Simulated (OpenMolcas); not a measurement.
# CuCl (cuprous chloride) at RI-MP2/aug-cc-pVTZ (Cholesky decomposition)

Aim: the energy of CuCl (cuprous chloride). 

The calculation is run with OpenMolcas 26.06.

1 further run of the same task is left out (set aside as unsound or not needed).

**1. Starting point**

The species is CuCl (2 atoms), meant as a singlet with charge 0. SMILES: `[Cl][Cu]`. The shape is that of a PBE0-D4/def2-TZVP optimisation.

Bond lengths: Cl1–Cu2 2.076 Å.

**2. A single-point energy at RI-MP2/aug-cc-pVTZ (Cholesky decomposition)**

The input, struct.xyz:

```xyz
2

Cl     0.898300    -0.345200     0.446400
Cu    -0.868800     0.285000    -0.442400
```

The input, job.inp:

```
&GATEWAY
 BasLib=$CurrDir
 Coord=struct.xyz
 Basis=aug-cc-pVTZ
 Group=NoSym

&SEWARD
 High

&SCF
 PrOrbitals=0

&MBPT2
 Frozen=10
```

The basis set aug-cc-pVTZ is read from a file made from the Basis Set Exchange's data (not shown).

Launch:

```bash
$ export MOLCAS_MEM=1860
$ pymolcas job.inp > job.log
```

Log:

```text
--- Start Module: gateway ---
[...]
--- Stop Module: gateway /rc=_RC_ALL_IS_WELL_ ---
[...]
      Basis functions          143
[...]
--- Start Module: scf ---
[...]
       Convergence after  13 Iterations
[...]
::    Total SCF energy                              -2098.5438538250
[...]
      Total spin, S                                     0.0000000000
[...]
      Total electronic charge=   46.000000
      Total            charge=   -0.000000
[...]
      Dipole Moment (debye):
      Origin of the operator (angstrom)=   -0.2376    0.0599   -0.1249
                   X= -5.4722E+00               Y=  1.9515E+00               Z= -2.7524E+00           Total=  6.4288E+00
      Quadrupole Moment (debye*angstrom):
[...]
--- Stop Module: scf /rc=_RC_ALL_IS_WELL_ ---
[...]
--- Start Module: mbpt2 ---
[...]
WARNING!
Default frozen orbitals as non valence orbitals is overwritten by user input.
Default values:  11
[...]
       Reference weight ( Cref**2 )         =        0.83157
::    Total MBPT2 energy                            -2099.6720845380
[...]
--- Stop Module: mbpt2 /rc=_RC_ALL_IS_WELL_ ---
[...]
```

Wall time 27 s (1 thread of Arm Neoverse V1, shared host); peak memory 0.18 GiB.

**3. Outcome**

Level: RI-MP2/aug-cc-pVTZ (Cholesky decomposition), 10 core orbitals frozen.

| quantity | value |
| --- | --- |
| total energy | -2099.67208 Eh |
| dipole moment (mean-field density) | 6.43 D |
| HOMO energy (Hartree–Fock orbitals) | -10.60 eV |
| LUMO energy (Hartree–Fock orbitals) | -0.48 eV |
| HOMO–LUMO gap (Hartree–Fock orbitals) | 10.12 eV |
| correlation energy (10 core orbitals frozen) | -1128.2 mEh |
